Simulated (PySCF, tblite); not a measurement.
# C6H9FGeO: geometry, infrared bands and NMR shifts

Wanted: the infrared bands and NMR shifts of C6H9FGeO (`O=C[C@@H]1CC(CF)=[CH][GeH2]1`), by calculation.

Programs: tblite 0.8.0 and PySCF 2.14.0, with density-fitted response routines of our own. Each step states its level of theory. These are calculated values for one molecule in the gas phase, unless marked as measured. Atoms count from 0, in the outputs and in this text.

### Step 1. The starting structure

18 atoms, charge 0, multiplicity 1; geometry from: force field or distance geometry start.

Bonds of the start (Å): O0–C1 1.22, C1–C2 1.46, C2–C3 1.51, C3–C4 1.46, C4–C5 1.53, C5–F6 1.37, C4–C7 1.31, C7–Ge8 1.96, Ge8–C2 1.98, C1–H9 1.09, C2–H10 1.10, C3–H11 1.12, C3–H12 1.12, C5–H13 1.12, C5–H14 1.09, C7–H15 1.08, Ge8–H16 1.51, Ge8–H17 1.52.

### Step 2. Geometry optimisation with GFN2-xTB

What the job is given:

```
{"job": {"kind": "relax", "xc": "GFN2-xTB", "basis": "xTB"}, "charge": 0, "multiplicity": 1}
O      1.357200     2.170500     0.161000
C      1.977700     1.118600     0.173600
C      1.457100    -0.126200    -0.390900
C      0.085000    -0.005600    -1.017800
C     -1.012900    -0.045000    -0.050900
C     -2.338200     0.667500    -0.323500
F     -2.937400     0.195600    -1.456300
C     -0.826700    -0.710900     1.066200
Ge     0.980900    -1.460800     0.995600
H      2.962300     1.091700     0.647200
H      2.138000    -0.592300    -1.117000
H     -0.066800    -0.756200    -1.835600
H      0.084900     0.989100    -1.539600
H     -2.086400     1.748600    -0.483100
H     -2.984700     0.639800     0.555100
H     -1.522800    -0.845400     1.876700
H      1.030100    -2.851400     0.415800
H      1.693900    -1.221300     2.311800
```

Run with:

```console
OMP_NUM_THREADS=1 python probes_run.py task.json out
```

One launch serves the whole session: the jobs run in the order shown.

The log of the run:

```text
step      E/eV     max force
  0    -764.22783    2.949
  1    -764.41172    1.810
  2    -764.45650    1.044
  3    -764.49442    0.497
  4    -764.53561    0.400
  5    -764.55133    0.418
  6    -764.56879    0.272
  7    -764.58175    0.215
  8    -764.59115    0.226
  9    -764.59864    0.172
 10    -764.60397    0.170
 11    -764.60787    0.131
 12    -764.61072    0.114
 13    -764.61282    0.098
 14    -764.61436    0.085
 15    -764.61579    0.086
 16    -764.61756    0.121
 17    -764.61986    0.139
 18    -764.62260    0.126
 19    -764.62543    0.121
 20    -764.62810    0.114
 21    -764.63069    0.122
 22    -764.63346    0.124
 23    -764.63659    0.159
 24    -764.63998    0.163
 25    -764.64308    0.149
 26    -764.64531    0.130
 27    -764.64684    0.093
 28    -764.64809    0.087
 29    -764.64908    0.077
 30    -764.64979    0.080
 31    -764.65028    0.062
 32    -764.65061    0.052
 33    -764.65093    0.078
 34    -764.65126    0.048
 35    -764.65185    0.056
 36    -764.65215    0.066
 37    -764.65255    0.047
 38    -764.65278    0.042
 39    -764.65305    0.038
 40    -764.65337    0.057
 41    -764.65377    0.067
 42    -764.65409    0.044
 43    -764.65430    0.038
 44    -764.65445    0.038
 45    -764.65465    0.044
 46    -764.65492    0.053
 47    -764.65519    0.049
 48    -764.65538    0.039
 49    -764.65553    0.028
 50    -764.65572    0.033
 51    -764.65599    0.047
 52    -764.65636    0.055
 53    -764.65678    0.058
 54    -764.65722    0.050
 55    -764.65773    0.055
 56    -764.65833    0.053
 57    -764.65892    0.056
 58    -764.65937    0.049
 59    -764.65977    0.050
 60    -764.66024    0.064
 61    -764.66073    0.077
 62    -764.66107    0.076
 63    -764.66154    0.049
 64    -764.66181    0.032
 65    -764.66195    0.030
 66    -764.66213    0.038
 67    -764.66232    0.039
 68    -764.66255    0.031
 69    -764.66277    0.035
 70    -764.66297    0.037
 71    -764.66311    0.029
 72    -764.66320    0.020
 73    -764.66326    0.024
 74    -764.66332    0.024
 75    -764.66346    0.026
 76    -764.66356    0.027
 77    -764.66370    0.026
 78    -764.66379    0.023
 79    -764.66384    0.017
 80    -764.66387    0.015
 81    -764.66392    0.016
 82    -764.66395    0.016
 83    -764.66399    0.017
 84    -764.66402    0.017
 85    -764.66407    0.017
 86    -764.66411    0.016
 87    -764.66414    0.009
```

Step by step: (not every step is listed)

| step | energy from step 0 (eV) | largest force (eV/Å) |
| --- | --- | --- |
| 0 | 0.0000 | 2.9487 |
| 1 | -0.1839 | 1.8098 |
| 2 | -0.2287 | 1.0442 |
| 3 | -0.2666 | 0.4968 |
| 4 | -0.3078 | 0.4003 |
| 5 | -0.3235 | 0.4177 |
| 6 | -0.3410 | 0.2718 |
| 7 | -0.3539 | 0.2155 |
| 8 | -0.3633 | 0.2264 |
| 15 | -0.3880 | 0.0865 |
| 22 | -0.4056 | 0.1244 |
| 29 | -0.4212 | 0.0774 |
| 36 | -0.4243 | 0.0664 |
| 43 | -0.4265 | 0.0375 |
| 50 | -0.4279 | 0.0325 |
| 57 | -0.4311 | 0.0558 |
| 64 | -0.4340 | 0.0321 |
| 71 | -0.4353 | 0.0294 |
| 78 | -0.4360 | 0.0230 |
| 82 | -0.4361 | 0.0159 |
| 83 | -0.4362 | 0.0171 |
| 84 | -0.4362 | 0.0166 |
| 85 | -0.4362 | 0.0166 |
| 86 | -0.4363 | 0.0162 |
| 87 | -0.4363 | 0.0086 |

Distances of close pairs at the start and the end, largest changes first:

| bond | before (Å) | after (Å) | change (Å) |
| --- | --- | --- | --- |
| C3–C4 | 1.464 | 1.503 | +0.039 |
| C2–Ge8 | 1.982 | 2.020 | +0.037 |
| C4–C5 | 1.529 | 1.499 | -0.030 |
| C3–H12 | 1.123 | 1.093 | -0.030 |
| C3–H11 | 1.120 | 1.093 | -0.027 |
| C5–H13 | 1.121 | 1.097 | -0.024 |
| C7–Ge8 | 1.958 | 1.937 | -0.021 |
| C1–H9 | 1.093 | 1.112 | +0.019 |

The final coordinates are the input of the step that follows.

### Step 3. Harmonic vibrations with GFN2-xTB

What the job is given:

```
{"job": {"kind": "ir", "xc": "GFN2-xTB", "basis": "xTB"}, "charge": 0, "multiplicity": 1}
O      1.481309     2.007328     0.411973
C      2.043740     0.987628     0.108733
C      1.398391    -0.203373    -0.480307
C      0.026167     0.120611    -1.070711
C     -1.058327    -0.028761    -0.040940
C     -2.357921     0.653997    -0.343480
F     -2.718891     0.469908    -1.658788
C     -0.834114    -0.730548     1.067891
Ge     0.999309    -1.351622     1.132355
H      3.128490     0.852984     0.310684
H      2.066808    -0.688324    -1.189768
H     -0.200303    -0.543482    -1.908975
H      0.018202     1.144826    -1.453155
H     -2.256822     1.736963    -0.197216
H     -3.178972     0.270313     0.270016
H     -1.592419    -0.875488     1.819243
H      1.231596    -2.816944     0.851524
H      1.794999    -0.999700     2.359266
```

The log of the run:

```text
mode    cm-1     km/mol
  1      33.8      2.92
  2      48.8      6.75
  3      86.0      4.56
  4     131.5      3.94
  5     209.6      5.14
  6     232.8      3.05
  7     259.9      2.89
  8     296.5      8.35
  9     359.3     21.11
 10     404.5      4.10
 11     442.0     39.83
 12     532.7      5.91
 13     571.4      5.70
 14     580.6    105.20
 15     615.7     63.87
 16     697.7      2.92
 17     724.8     73.30
 18     776.4     43.78
 19     832.9    214.18
 20     866.1     28.37
 21     892.6     10.18
 22     914.1     23.68
 23     941.5     12.94
 24    1007.2     31.02
 25    1022.4     70.80
 26    1037.0     61.49
 27    1087.2     11.29
 28    1098.8     37.08
 29    1171.0      1.17
 30    1196.3      2.47
 31    1235.7      4.98
 32    1271.1     34.86
 33    1303.4     13.34
 34    1322.9      5.79
 35    1374.9     22.29
 36    1426.3      2.29
 37    1443.6     13.90
 38    1656.6     40.78
 39    1750.3    321.21
 40    1920.7    293.55
 41    1994.1    452.09
 42    2704.5    150.03
 43    2916.5     12.01
 44    2952.1      9.88
 45    2954.4     24.70
 46    2970.5     17.05
 47    2977.4     30.67
 48    3084.5     24.70
```

Which atoms move in the most intense modes:

| cm⁻¹ | km/mol | atoms |
| --- | --- | --- |
| 581 | 105.2 | H16 49 %, H17 17 %, C4 11 % |
| 725 | 73.3 | C7 42 %, H15 15 % |
| 833 | 214.2 | H17 47 %, H16 44 % |
| 1022 | 70.8 | C5 32 %, F6 21 %, H10 21 % |
| 1750 | 321.2 | C1 60 %, O0 38 % |
| 1921 | 293.6 | H16 79 %, H17 20 % |
| 1994 | 452.1 | H17 79 %, H16 20 % |
| 2704 | 150.0 | H9 94 % |

### Step 4. Nuclear shieldings: PBE0/pcSseg-1

Settings changed since step 3:

```diff
@@ -1,2 +1,2 @@
-{"job": {"kind": "ir", "xc": "GFN2-xTB", "basis": "xTB"}, "charge": 0, "multiplicity": 1}
+{"job": {"kind": "nmr", "xc": "PBE0", "basis": "pcSseg-1"}, "charge": 0, "multiplicity": 1}
 O      1.481309     2.007328     0.411973
```

With the program's defaults for keys left out, this is: GIAO PBE0/pcSseg-1 NMR shielding, non-relativistic, gas phase.

The log of the run:

```text
coarse grid: 71224 points
cycle   1  E = -2484.9127311461  dE =  6.917e-01  |g| = 1.226e+00  |ddm| = 4.063e+00
cycle   2  E = -2484.4271777348  dE =  4.856e-01  |g| = 1.969e+00  |ddm| = 2.924e+00
cycle   3  E = -2485.0785460212  dE = -6.514e-01  |g| = 4.190e-01  |ddm| = 2.467e+00
cycle   4  E = -2485.1083874170  dE = -2.984e-02  |g| = 1.063e-01  |ddm| = 3.750e-01
cycle   5  E = -2485.1100152181  dE = -1.628e-03  |g| = 2.546e-02  |ddm| = 8.882e-02
cycle   6  E = -2485.1101267583  dE = -1.115e-04  |g| = 9.925e-03  |ddm| = 2.383e-02
cycle   7  E = -2485.1101435675  dE = -1.681e-05  |g| = 2.751e-03  |ddm| = 1.007e-02
cycle   8  E = -2485.1101451906  dE = -1.623e-06  |g| = 9.992e-04  |ddm| = 3.243e-03
final grid: 151448 points
cycle   9  E = -2485.1101369707  dE =  4.151e-07  |g| = 1.785e-03  |ddm| = 3.363e-03
cycle  10  E = -2485.1101351737  dE =  1.797e-06  |g| = 3.358e-03  |ddm| = 4.272e-03
cycle  11  E = -2485.1101376657  dE = -2.492e-06  |g| = 2.371e-04  |ddm| = 2.874e-03
cycle  12  E = -2485.1101376759  dE = -1.020e-08  |g| = 3.366e-05  |ddm| = 2.090e-04
cycle  13  E = -2485.1101376761  dE = -2.055e-10  |g| = 9.309e-06  |ddm| = 3.764e-05
converged SCF energy = -2485.1101376761

GIAO shielding tensors (ppm)
atom      isotropic    diamagn.    paramagn.     s11        s22        s33       span
  0 O     -294.392     403.417    -697.808   -855.151   -405.662    377.638   1232.789
  1 C      -13.660     246.025    -259.684   -120.382    -18.496     97.899    218.280
  2 C      136.221     257.122    -120.901     94.070    143.528    171.065     76.995
  3 C      149.690     247.414     -97.724    131.020    149.586    168.463     37.444
  4 C       13.165     262.491    -249.326   -101.889     13.502    127.883    229.771
  5 C       98.696     237.865    -139.170     68.804     84.885    142.398     73.594
  6 F      419.411     471.855     -52.444    390.970    399.785    467.477     76.507
  7 C       68.056     256.397    -188.341    -28.863     77.351    155.679    184.541
  8 Ge    1429.418    2755.549   -1326.131   1263.361   1452.952   1571.941    308.580
  9 H       21.772      27.220      -5.448     18.661     19.762     26.893      8.231
 10 H       28.451      32.561      -4.110     23.927     27.366     34.061     10.133
 11 H       29.055      30.909      -1.853     23.630     28.243     35.292     11.662
 12 H       28.469      31.316      -2.847     23.886     28.005     33.516      9.630
 13 H       26.198      27.338      -1.140     22.754     26.503     29.337      6.583
 14 H       26.364      27.827      -1.463     21.892     27.656     29.544      7.651
 15 H       26.028      32.855      -6.827     23.668     26.748     27.668      4.000
 16 H       26.691      29.281      -2.590     20.420     21.056     38.596     18.176
 17 H       27.078      29.123      -2.046     21.029     21.554     38.650     17.622
```

It took 1.8 min on 1 thread of Arm Neoverse N1, shared host; peak memory 0.98 GiB.

The references, computed at this level on geometries of the same kind, shield at (ppm): 1H TMS 31.72, 13C TMS 186.9, 19F CFCl3 170.9, 17O H2O 336.1, 73Ge GeMe4 1331. Their shielding less the atom's gives the shift. The references are single molecules in the gas phase, so shifts against H2O, NH3, PH3, H3PO4 or CFCl3 are not on the usual liquid scales and can be off by tens of ppm.

| atoms | environment | σ (ppm) | δ (ppm) |
| --- | --- | --- | --- |
| C1 | aldehyde carbonyl carbon | -13.7 | 200.6 |
| C4 | fully substituted alkene carbon | 13.2 | 173.8 |
| C7 | alkene CH | 68.1 | 118.9 |
| C5 | allylic sp3 CH2 bonded to F | 98.7 | 88.2 |
| C2 | sp3 CH bonded to Ge, α to a carbonyl | 136.2 | 50.7 |
| C3 | allylic sp3 CH2 | 149.7 | 37.2 |
| H9 | hydrogen on an aldehyde carbonyl carbon | 21.77 | 9.95 |
| H15 | hydrogen on an alkene CH | 26.03 | 5.69 |
| H13 | hydrogen on an allylic sp3 CH2 bonded to F | 26.20 | 5.52 |
| H14 | hydrogen on an allylic sp3 CH2 bonded to F | 26.36 | 5.35 |
| H16 | hydrogen on a germanium bonded to 2 C, in a 5-membered ring | 26.69 | 5.03 |
| H17 | hydrogen on a germanium bonded to 2 C, in a 5-membered ring | 27.08 | 4.64 |
| H10 | hydrogen on an sp3 CH bonded to Ge, α to a carbonyl | 28.45 | 3.27 |
| H12 | hydrogen on an allylic sp3 CH2 | 28.47 | 3.25 |
| H11 | hydrogen on an allylic sp3 CH2 | 29.06 | 2.66 |
| O0 | aldehyde oxygen | -294.4 | 630.5 |
| F6 | fluorine on an sp3 carbon | 419.4 | -248.5 |
| Ge8 | germanium bonded to 2 C, 2 H, in a 5-membered ring | 1429 | -98 |

The run also stored atomic charges by several schemes (e):

| atoms | Mulliken | IAO | Hirshfeld | ESP fit |
| --- | --- | --- | --- | --- |
| O0 | -0.37 | -0.42 | -0.23 | -0.46 |
| C1 | 0.32 | 0.25 | 0.11 | 0.45 |
| C2 | -0.58 | -0.38 | -0.10 | -0.31 |
| C3 | -0.04 | -0.27 | -0.08 | -0.16 |
| C4 | -0.35 | 0.03 | 0.01 | 0.14 |
| C5 | 0.30 | 0.04 | 0.03 | -0.06 |
| F6 | -0.34 | -0.33 | -0.12 | -0.22 |
| C7 | -0.31 | -0.42 | -0.15 | -0.41 |
| Ge8 | 0.53 | 0.64 | 0.35 | 0.43 |

Mayer bond orders: O0–C1 1.99, C1–C2 0.96, C2–C3 1.00, C3–C4 1.00, C4–C5 1.04, C5–F6 0.89, C4–C7 1.80, C7–Ge8 0.92, Ge8–C2 0.84.

Ring of atoms C2, C3, C4, C7, Ge8: NICS(0) -3.5, NICS(1) -3.5, NICS(1)zz -1.9 ppm (means of both faces).

The fields below are evaluated on a grid from the run's orbitals.

Frontier orbitals at PBE0/pcSseg-1, with the share of their density that lies nearest to each atom:

| orbital | energy (eV) | lies on |
| --- | --- | --- |
| HOMO | -7.29 | O0 50 %; H9 12 %; C2 11 % |
| LUMO | -0.59 | C1 32 %; O0 24 %; Ge8 8 % |

ELF in a plane through or near 5 of the atoms.

Ten even steps from '0' (0.00) to '9' (1.00):
```
0000000000000000000000000000
0000000000000000000000000000
0000000000000000000000000000
0000000000000000000000000000
0000000000000158500000000000
0000011111100699950000000000
0000145323410799940001100000
0000367437853588600024430000
0000123127756556411344431000
0000000026755368578124110000
0000000036862134859345100000
0000000231213358755699851000
0000002425553843740399982000
0000013533625864740038740000
0000002342125667872000000000
0000000112111124762000000000
0000000000000001220000000000
0000000000000000000000000000
0000000000000000000000000000
0000000000000000000000000000
```
The map spans 11.3 Å across and 9.7 Å up, centred on the molecule. Atoms in the plane (x, y in Å): C4 (1.0, -0.3), C5 (2.5, 0.0), C7 (0.4, -1.5), Ge8 (-1.4, -1.4), H12 (0.5, 1.8).

On the surface of density 0.002 e/bohr³ the electrostatic potential runs from -1.64 V near O0 to 1.23 V near H17.

### Step 5. Results

```
                                 quantity                                                     value
strongest single infrared mode (GFN2-xTB)                                     1994 cm⁻¹, 452 km/mol
             zero-point energy (GFN2-xTB)                                             80.5 kcal/mol
   13C shifts against TMS (PBE0/pcSseg-1)                 200.6, 173.8, 118.9, 88.2, 50.7, 37.2 ppm
    1H shifts against TMS (PBE0/pcSseg-1)  9.95, 5.69, 5.52, 5.35, 5.03, 4.64, 3.27, 3.25, 2.66 ppm
   17O shifts against H2O (PBE0/pcSseg-1)                                                 630.5 ppm
 19F shifts against CFCl3 (PBE0/pcSseg-1)                                                -248.5 ppm
73Ge shifts against GeMe4 (PBE0/pcSseg-1)                                                   -98 ppm
    surface potential, least and greatest                                        -1.64 V and 1.23 V
```

In words: Relaxing lowered the energy by 0.436 eV in 87 steps; the close pair that moved most is C3–C4, from 1.464 to 1.503 Å. All 48 modes are real, so the xTB geometry is a minimum. The strongest single mode, at 1994 cm⁻¹, moves mainly H17. GFN2-xTB is a fitted tight-binding method: band positions and strengths are rough. Its intensities can rank the bands wrongly. C1 (aldehyde carbonyl carbon) lies farthest downfield among carbon, at 200.6 ppm; the double bond to the heteroatom, with no lone-pair donor beside it, deshields it most. The most deshielded hydrogen is H9 (hydrogen on an aldehyde carbonyl carbon), at 9.95 ppm: the formyl region, downfield of aromatic protons. At PBE0/pcSseg-1: The widest tensor belongs to O0: span 1233 ppm, with a paramagnetic part of -698 ppm. By nearest atom (PBE0/pcSseg-1), the HOMO sits on O0 50 %; H9 12 % and the LUMO on C1 32 %; O0 24 %. Spin-orbit coupling is left out, which matters for shieldings and couplings at and beside the heavy atoms.
